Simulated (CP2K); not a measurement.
**doublet Si2NH5O− at GFN1-xTB**

Wanted: energy and gradient of doublet Si2NH5O−. 

The calculation is run with CP2K 2026.2.

4 further runs of the same task are left out: 4 set aside as unsound or not needed.

## Step 1: The molecule

Si2NH5O−: 9 atoms, total charge -1, spin state doublet. Geometry: relaxed at GFN2-xTB. That shape belongs to the parent species and isn't relaxed for this state.

Bond lengths: N1–Si2 1.727 Å, Si2–O3 1.738 Å, O3–Si4 1.555 Å, N1–H5 1.006 Å, N1–H6 1.011 Å, Si2–H7 1.467 Å, Si4–H8 1.446 Å, Si4–H9 1.443 Å. Angles: N1–Si2–O3 108.3°, Si2–O3–Si4 164.3°, N1–Si2–H7 103.3°, O3–Si2–H7 94.6°, Si2–N1–H5 120.5°, Si2–N1–H6 120.2°, O3–Si4–H8 118.3°, O3–Si4–H9 115.6°, H5–N1–H6 109.9°, H8–Si4–H9 122.0°.

## Step 2: Energy and forces at GFN1-xTB

File molecule.inp:

```
&GLOBAL
  PROJECT molecule
  RUN_TYPE ENERGY_FORCE
  PRINT_LEVEL MEDIUM
&END
&FORCE_EVAL
  METHOD QS
  &DFT
    CHARGE -1
    MULTIPLICITY 2
    UKS T
    &QS
      METHOD XTB
      EPS_DEFAULT 1.0E-10
      &XTB
        GFN_TYPE TBLITE
        &TBLITE
          METHOD GFN1
        &END
        CHECK_ATOMIC_CHARGES F
      &END
    &END
    &POISSON
      PERIODIC NONE
      POISSON_SOLVER ANALYTIC
    &END
    &SCF
      SCF_GUESS ATOMIC
      EPS_SCF 1.0E-06
      MAX_SCF 150
      ADDED_MOS 4
      &DIAGONALIZATION
        ALGORITHM STANDARD
      &END
      &MIXING
        METHOD DIRECT_P_MIXING
        ALPHA 0.4
      &END
      &SMEAR ON
        METHOD FERMI_DIRAC
        ELECTRONIC_TEMPERATURE [K] 300
      &END
    &END
    &PRINT
      &MOMENTS
        PERIODIC F
        REFERENCE COM
        MAX_MOMENT 1
      &END
      &MO ON
        ENERGIES T
        OCCUPATION_NUMBERS T
        NDIGITS 6
        &EACH
          QS_SCF 0
        &END
        ADD_LAST NUMERIC
      &END
      &HIRSHFELD OFF
      &END
    &END
  &END
  ! atoms, cell and kinds
  &SUBSYS
    &CELL
      ABC [angstrom] 11.9 12.7 11.1
      PERIODIC NONE
    &END
    &COORD
      UNIT bohr
      N     -2.3028580     2.7004375    -1.3964320
      Si    -0.6976302     2.1399070     1.3885897
      O      1.0689425    -0.6055816     1.0283134
      Si     1.9236089    -3.3992583     0.7167731
      H     -4.0359826     1.9693592    -1.6763005
      H     -1.3540077     2.7792769    -3.0535895
      H      1.4869877     3.8369377     1.2153018
      H      0.5220746    -4.9993461    -0.9994006
      H      3.3888459    -4.4217324     2.7767636
    &END
    &TOPOLOGY
      &CENTER_COORDINATES
      &END
    &END
  &END
  ! extra output
  &PRINT
    &FORCES ON
    &END
  &END
&END
```

Started as:

```
$ OMP_NUM_THREADS=1 cp2k.psmp -i molecule.inp -o molecule.out
```

Log:

```text
CP2K| version string:                                       CP2K version 2026.2
[...]
 GLOBAL| Method name                                                        CP2K
[...]
 GLOBAL| Run type                                                   ENERGY_FORCE
[...]
                             - Atoms:                                          9
[...]
                             - Spherical basis functions:                     36
[...]
 Number of electrons:                                                         13
[...]
  *** SCF run converged in    17 steps ***
[...]
  Fermi energy:                                                -0.10586942096653
[...]
 TB_DIPOLE| Moment [Debye]         -0.35875181      -1.76753710      -1.07606508
 TB_DIPOLE| Derivative [a.u.]       0.00000000       0.00000000       0.00000000
[...]
 ENERGY| Total FORCE_EVAL ( QS ) energy [hartree]            -14.540668906043580
 FORCES| Atomic forces [hartree/bohr]
 FORCES|   Atom     x               y               z               |f|
 FORCES|      1  5.34958257E-03  4.43402745E-04 -1.50822072E-02   1.60089854E-02
 FORCES|      2 -1.70401180E-02  1.82510345E-02  3.54522667E-02   4.33627616E-02
 FORCES|      3 -1.14708512E-02  1.09116057E-02  6.57569570E-03   1.71430260E-02
 FORCES|      4  5.14707145E-02 -2.80756498E-02 -3.38089824E-02   6.76795675E-02
 FORCES|      5 -1.18792677E-04  2.88325907E-03 -1.01972715E-03   3.06057806E-03
 FORCES|      6 -3.78986468E-03  2.04951444E-03 -2.59050968E-03   5.02735757E-03
 FORCES|      7  8.84298697E-05  9.33747034E-04 -1.05360453E-02   1.05777103E-02
 FORCES|      8 -1.01706937E-02 -2.75017704E-03  1.35683629E-02   1.71786774E-02
 FORCES|      9 -1.43184067E-02 -4.64673662E-03  7.44114646E-03   1.67922480E-02
 FORCES| Sum     3.29597460E-17  2.34187669E-17  1.96891115E-16
 FORCES| Total atomic force                                       2.00999738E-16
[...]
```

It took 0.51 s on 1 thread of Arm Neoverse N1, shared host; peak memory 0.14 GiB.

## Step 3: Summary of results

Level: GFN1-xTB.

```
                          quantity         value
                      total energy  -14.54067 Eh
HOMO energy (highest over α and β)      -3.17 eV
 LUMO energy (lowest over α and β)      -2.59 eV
          largest force on an atom    3.480 eV/Å
```
